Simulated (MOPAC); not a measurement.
# CH4BrClSi (SMILES ClC[SiH2]Br), step by step, part 2 of 2

MOPAC 23.2.5. The steps go on from the part before.

## (6) Base: the harmonic vibrations at AM1 (run 5)

The input, run.mop:

```
AM1 SINGLET FORCE AUX(PRECISION=6) T=10M THREADS=1
CH4BrClSi frequencies

Cl    -1.054771 1     1.160585 1     1.212644 1
C     -0.582516 1     0.737615 1    -0.423869 1
Si     0.474979 1    -0.653165 1    -0.089097 1
Br    -0.509793 1    -2.433984 1     1.280099 1
H     -1.511188 1     0.543363 1    -1.004709 1
H     -0.071188 1     1.616684 1    -0.878287 1
H      0.056503 1    -2.562743 1    -0.167694 1
H      1.765542 1    -0.289374 1     0.479099 1
```

Launch:

```
$ mopac run.mop
```

run.out, cut to the lines that bear on the results:

```text
MOPAC v23.2.5
AM1 CALCULATION RESULTS
[...]
           Empirical Formula: C H4 Cl Si Br  =     8 atoms
      MOLECULAR POINT GROUP   :   C1
[...]
 DIPOLE           X         Y         Z       TOTAL
 POINT-CHG.     3.193     2.009     1.863     4.207
 HYBRID        -2.125    -2.079    -1.456     3.310
 SUM            1.068    -0.070     0.407     1.145
          GRADIENT NORM =   0.07680
[...]
         ENERGY IS NOT MEANINGFULL. ZERO POINT ENERGY PRINTED
[...]
 FREQUENCY         -1147.07         Si3 -- H 7         -51.7% (-99.2%)     77.1%
[...]
 FREQUENCY            59.04         Cl1 -- C 2         +26.8% (513.1%)      0.0%
[...]
 FREQUENCY          1696.84         Si3 -- H 7         +49.9% ( 98.8%)     35.9%
[...]
 FREQUENCY          2247.94         Si3 -- H 8         +99.4% (100.0%)    100.0%
[...]
 FREQUENCY          3048.16         C 2 -- H 6         +57.4% ( 78.3%)     98.0%
[...]
 FREQUENCY          3119.01         C 2 -- H 5         +58.8% ( 75.4%)     98.2%
[...]
           FORCE CONSTANT IN CARTESIAN COORDINATES (Millidynes/A)
    ATOM   CHEMICAL       X               Y               Z
   NUMBER   SYMBOL  FORCE CONSTANT  FORCE CONSTANT  FORCE CONSTANT
      1      Cl        4.335686        0.340587        0.318654
      2       C        4.715681        5.758462        7.076027
      3      Si        0.779166        3.759662        3.028919
      4      Br        1.418652        0.400360        0.723636
      5       H        1.098626        1.870175        3.642687
      6       H        1.093249        1.695141        3.749512
      7       H        1.399436       -0.092506       -0.299642
      8       H        0.194769        0.746129        2.263380
[...]
 * JOB ENDED NORMALLY *
[...]
```

Run time: 0.08 s. Hardware: 1 thread of Intel Xeon 6975P-C (Granite Rapids), shared host.

## (7) Base: the intrinsic reaction coordinate at AM1 (path step 0.1 angstrom) (run 6)

The input, calc.mop:

```
AM1 X-PRIORITY=0.1 IRC=1* CYCLES=60 AUX(PRECISION=6) THREADS=1
CH4BrClSi, AM1

Cl -1.054771 1 1.160585 1 1.212644 1
C -0.582516 1 0.737615 1 -0.423869 1
Si 0.474979 1 -0.653165 1 -0.089097 1
Br -0.509793 1 -2.433984 1 1.280099 1
H -1.511188 1 0.543363 1 -1.004709 1
H -0.071188 1 1.616684 1 -0.878287 1
H 0.056503 1 -2.562743 1 -0.167694 1
H 1.765542 1 -0.289374 1 0.479099 1
```

Launch:

```
$ mopac calc.mop
```

calc.out:

```text
MOPAC v23.2.5
AM1 CALCULATION RESULTS

 *  AM1        - The AM1 Hamiltonian to be used
 *  IRC=N      - INTRINSIC REACTION COORDINATE  1 DEFINED
 *  THREADS=1  - MULTI-THREADING NOT USED
 *  CYCLES=    - DO A MAXIMUM OF 60 STEPS
 *  AUX        - OUTPUT AUXILIARY INFORMATION
 *  X-PRIOR    - GEOMETRY CHANGES TAKE PRIORITY IN DRC
AM1 X-PRIORITY=0.1 IRC=1* CYCLES=60 AUX(PRECISION=6) THREADS=1
 CH4BrClSi, AM1

   ATOM   CHEMICAL          X               Y               Z
  NUMBER   SYMBOL      (ANGSTROMS)     (ANGSTROMS)     (ANGSTROMS)

     1      Cl         -1.05477100  *   1.16058500  *   1.21264400  *
     2       C         -0.58251600  *   0.73761500  *  -0.42386900  *
     3      Si          0.47497900  *  -0.65316500  *  -0.08909700  *
     4      Br         -0.50979300  *  -2.43398400  *   1.28009900  *
     5       H         -1.51118800  *   0.54336300  *  -1.00470900  *
     6       H         -0.07118800  *   1.61668400  *  -0.87828700  *
     7       H          0.05650300  *  -2.56274300  *  -0.16769400  *
     8       H          1.76554200  *  -0.28937400  *   0.47909900  *

          CARTESIAN COORDINATES

    NO.       ATOM           X           Y           Z

     1        Cl         -1.0548      1.1606      1.2126
     2         C         -0.5825      0.7376     -0.4239
     3        Si          0.4750     -0.6532     -0.0891
     4        Br         -0.5098     -2.4340      1.2801
     5         H         -1.5112      0.5434     -1.0047
     6         H         -0.0712      1.6167     -0.8783
     7         H          0.0565     -2.5627     -0.1677
     8         H          1.7655     -0.2894      0.4791

           Empirical Formula: C H4 Cl Si Br  =     8 atoms

      MOLECULAR POINT GROUP   :   C1

      RHF CALCULATION, NO. OF DOUBLY OCCUPIED LEVELS = 13

          HEAT OF FORMATION =      12.072558 KCALS/MOLE
 DIPOLE           X         Y         Z       TOTAL
 POINT-CHG.     3.193     2.009     1.863     4.207
 HYBRID        -2.125    -2.079    -1.456     3.310
 SUM            1.068    -0.070     0.407     1.145

          GRADIENT NORM =   0.09455

          MOLECULAR WEIGHT =  159.49

          ESTIMATED TIME TO COMPLETE CALCULATION =        0.38 SECONDS

    FOR POINT-GROUP C1   THERE ARE   1 UNIQUE SYMMETRY FUNCTIONS.

 STEP:   1 TIME =     0.00 SECS, INTEGRAL =      0.00 TIME LEFT: 172799.99
 STEP:   2 TIME =     0.00 SECS, INTEGRAL =      0.00 TIME LEFT: 172799.99
 STEP:   3 TIME =     0.01 SECS, INTEGRAL =      0.01 TIME LEFT: 172799.98
 STEP:   4 TIME =     0.00 SECS, INTEGRAL =      0.01 TIME LEFT: 172799.98
 STEP:   5 TIME =     0.00 SECS, INTEGRAL =      0.01 TIME LEFT: 172799.98
 STEP:   6 TIME =     0.00 SECS, INTEGRAL =      0.01 TIME LEFT: 172799.98
 STEP:   7 TIME =     0.01 SECS, INTEGRAL =      0.02 TIME LEFT: 172799.98
 STEP:   8 TIME =     0.00 SECS, INTEGRAL =      0.02 TIME LEFT: 172799.98
 STEP:   9 TIME =     0.00 SECS, INTEGRAL =      0.02 TIME LEFT: 172799.98
 STEP:  10 TIME =     0.00 SECS, INTEGRAL =      0.02 TIME LEFT: 172799.98
 STEP:  11 TIME =     0.00 SECS, INTEGRAL =      0.02 TIME LEFT: 172799.98
 STEP:  12 TIME =     0.01 SECS, INTEGRAL =      0.02 TIME LEFT: 172799.97
 STEP:  13 TIME =     0.00 SECS, INTEGRAL =      0.02 TIME LEFT: 172799.97
 STEP:  14 TIME =     0.00 SECS, INTEGRAL =      0.02 TIME LEFT: 172799.97
 STEP:  15 TIME =     0.00 SECS, INTEGRAL =      0.02 TIME LEFT: 172799.97
 STEP:  16 TIME =     0.00 SECS, INTEGRAL =      0.02 TIME LEFT: 172799.97
 STEP:  17 TIME =     0.01 SECS, INTEGRAL =      0.03 TIME LEFT: 172799.96
 STEP:  18 TIME =     0.00 SECS, INTEGRAL =      0.03 TIME LEFT: 172799.96
 STEP:  19 TIME =     0.00 SECS, INTEGRAL =      0.03 TIME LEFT: 172799.96
 STEP:  20 TIME =     0.01 SECS, INTEGRAL =      0.04 TIME LEFT: 172799.95
 STEP:  21 TIME =     0.00 SECS, INTEGRAL =      0.04 TIME LEFT: 172799.95
 STEP:  22 TIME =     0.00 SECS, INTEGRAL =      0.04 TIME LEFT: 172799.95
 STEP:  23 TIME =     0.01 SECS, INTEGRAL =      0.05 TIME LEFT: 172799.95
 STEP:  24 TIME =     0.00 SECS, INTEGRAL =      0.05 TIME LEFT: 172799.95
           INITIAL VELOCITY IN DRC (Angstroms/Femtosecond)
        -0.00104         0.00191        -0.00062
         0.00442        -0.00677        -0.00513
        -0.00265        -0.01662        -0.01810
         0.00529        -0.00014        -0.00027
        -0.00492        -0.00334         0.00049
        -0.00113        -0.01564        -0.00015
        -0.30292         0.53641         0.62077
        -0.05294        -0.02979        -0.01207

 GEOMETRY PRIORITY, STEP = 0.1000 ANGSTROMS

     POINT   POTENTIAL  +  ENERGY LOST   =   TOTAL      ERROR    REF%   MOVEMENT
       1      12.07257      0.00000         12.07257   0.00000     1   %  0.0000
      93      11.68444      0.35850         12.04294  -0.00763     2   %  0.1000
     128      10.76533      1.27067         12.03601  -0.01457     3   %  0.1998
     146       9.69099      2.34193         12.03292  -0.01765     4   %  0.2940
     158       8.49260      3.54382         12.03642  -0.01416     5   %  0.3991
     181       7.51216      4.52899         12.04115  -0.00942     6   %  0.4987
     210       6.76997      5.27689         12.04686  -0.00371     7   %  0.5980
     240       6.29565      5.75709         12.05273   0.00216     8   %  0.6961
     268       6.06658      5.99133         12.05791   0.00734     9   %  0.7901
     288       5.99827      6.06302         12.06129   0.01071    10   %  0.8681
     398       5.97281      6.25909         12.23190   0.18132    11   %  0.9108

 IRC CALCULATION COMPLETE
           INITIAL VELOCITY IN DRC (Angstroms/Femtosecond)
         0.00104        -0.00191         0.00062
        -0.00442         0.00677         0.00513
         0.00265         0.01662         0.01810
        -0.00529         0.00014         0.00027
         0.00492         0.00334        -0.00049
         0.00113         0.01564         0.00015
         0.30292        -0.53641        -0.62077
         0.05294         0.02979         0.01207

 GEOMETRY PRIORITY, STEP = 0.1000 ANGSTROMS

     POINT   POTENTIAL  +  ENERGY LOST   =   TOTAL      ERROR    REF%   MOVEMENT
       1      12.07256      0.00000         12.07256   0.00000     1   %  0.0000
      86      11.56584      0.47720         12.04304  -0.01028     2   %  0.1000
     153       9.88600      2.14327         12.02928  -0.02404     3   %  0.1999
     219       7.00397      5.01195         12.01592  -0.03739     4   %  0.2997
     276       3.18592      8.81872         12.00464  -0.04867     5   %  0.3992
     316      -1.13663     13.13341         11.99678  -0.05653     6   %  0.4985
     333      -5.55776     17.55235         11.99459  -0.05872     7   %  0.5974
     351      -9.79730     21.79598         11.99868  -0.05463     8   %  0.6953
     375     -13.76535     25.76894         12.00359  -0.04972     9   %  0.7922
     401     -17.45470     29.46332         12.00863  -0.04469    10   %  0.8886
     426     -20.88689     32.90055         12.01366  -0.03966    11   %  0.9850
     452     -24.07378     36.09251         12.01873  -0.03458    12   %  1.0820
     478     -27.01199     39.03591         12.02392  -0.02939    13   %  1.1798
     505     -29.68628     41.71554         12.02927  -0.02405    14   %  1.2782
     532     -32.06836     44.10308         12.03473  -0.01858    15   %  1.3763
     560     -34.12012     46.16031         12.04018  -0.01313    16   %  1.4723
     586     -35.83462     47.88011         12.04549  -0.00782    17   %  1.5646
     612     -37.23631     49.28686         12.05055  -0.00277    18   %  1.6528
     636     -38.36375     50.41904         12.05528   0.00197    19   %  1.7373
     659     -39.26219     51.32185         12.05965   0.00634    20   %  1.8197
     679     -39.97829     52.04193         12.06364   0.01033    21   %  1.9035
     698     -40.55651     52.62378         12.06727   0.01396    22   %  1.9913
     715     -41.03534     53.10594         12.07060   0.01729    23   %  2.0828
     732     -41.44349     53.51723         12.07374   0.02043    24   %  2.1763
     748     -41.79463     53.87143         12.07680   0.02349    25   %  2.2697
     764     -42.08629     54.16612         12.07983   0.02652    26   %  2.3612
     779     -42.30682     54.38954         12.08272   0.02941    27   %  2.4490
     799     -42.44860     54.54006         12.09146   0.03815    28   %  2.5277
     835     -42.53249     54.65100         12.11851   0.06520    29   %  2.5985
     884     -42.57991     54.76502         12.18511   0.13180    30   %  2.6678
     963     -42.60613     54.96182         12.35569   0.30238    31   %  2.7305
    1073     -42.62425     55.17045         12.54620   0.49288    32   %  2.7842
    1197     -42.63934     55.38106         12.74172   0.68841    33   %  2.8330
    1347     -42.65618     55.64697         12.99079   0.93748    34   %  2.8860
    1519     -42.66962     55.93018         13.26056   1.20724    35   %  2.9420
    1711     -42.68350     56.29424         13.61073   1.55742    36   %  3.0023

 IRC CALCULATION COMPLETE

 *                    *
 * JOB ENDED NORMALLY *
 *                    *

 TOTAL JOB TIME:             2.38 SECONDS

 == MOPAC DONE ==
```

Run time: 2.6 s. Hardware: 1 thread of Intel Xeon 6975P-C (Granite Rapids), shared host.

Steps, from the record of the run:

```
step  energy from the first frame kept (eV)
   0                                 0.0000
   2                                 0.0041
   4                                 0.0346
   6                                 0.1093
   8                                 0.2078
  10                                 0.2645
  12                                 0.1697
  14                                -0.1209
  16                                -0.5000
  18                                -0.8559
  20                                -1.1648
  22                                -1.4304
  24                                -1.6496
  26                                -1.8130
  28                                -1.9226
  30                                -1.9926
  32                                -2.0385
  34                                -2.0714
  36                                -2.0936
  38                                -2.1034
  40                                -2.1066
  42                                -2.1080
  44                                -2.1094
  45                                -2.1100
```

## (8) What came out

This closing draws on all 2 parts.

```
                                quantity                   value
               run 1, AM1: dipole moment                  2.38 D
                 run 1, AM1: HOMO energy               -10.85 eV
                 run 1, AM1: LUMO energy                -1.03 eV
               run 1, AM1: HOMO–LUMO gap                 9.82 eV
           run 1, AM1: heat of formation          -42.7 kcal/mol
              base, run 2: dipole moment                  1.68 D
                base, run 2: HOMO energy                -7.24 eV
                base, run 2: LUMO energy                -1.08 eV
              base, run 2: HOMO–LUMO gap                 6.16 eV
          base, run 2: heat of formation            5.9 kcal/mol
               run 3, AM1: dipole moment                  1.27 D
                 run 3, AM1: HOMO energy                -8.02 eV
                 run 3, AM1: LUMO energy                -1.53 eV
               run 3, AM1: HOMO–LUMO gap                 6.49 eV
           run 3, AM1: heat of formation           11.9 kcal/mol
              base, run 4: dipole moment                  1.14 D
                base, run 4: HOMO energy                -7.84 eV
                base, run 4: LUMO energy                -1.50 eV
              base, run 4: HOMO–LUMO gap                 6.35 eV
          base, run 4: heat of formation           12.1 kcal/mol
          base, run 5: heat of formation           12.1 kcal/mol
 base, run 5: lowest harmonic wavenumber  1147i cm⁻¹ (imaginary)
base, run 5: highest harmonic wavenumber               3119 cm⁻¹
          base, run 6: heat of formation           12.1 kcal/mol
```

**Reading.** The optimisation (run 1, AM1) took 21 steps and changed the energy by -0.162 eV. The optimisation (base, run 2) took 52 steps and changed the energy by -3.160 eV. 1 mode is imaginary (lowest 1147i cm⁻¹): a first-order saddle point.
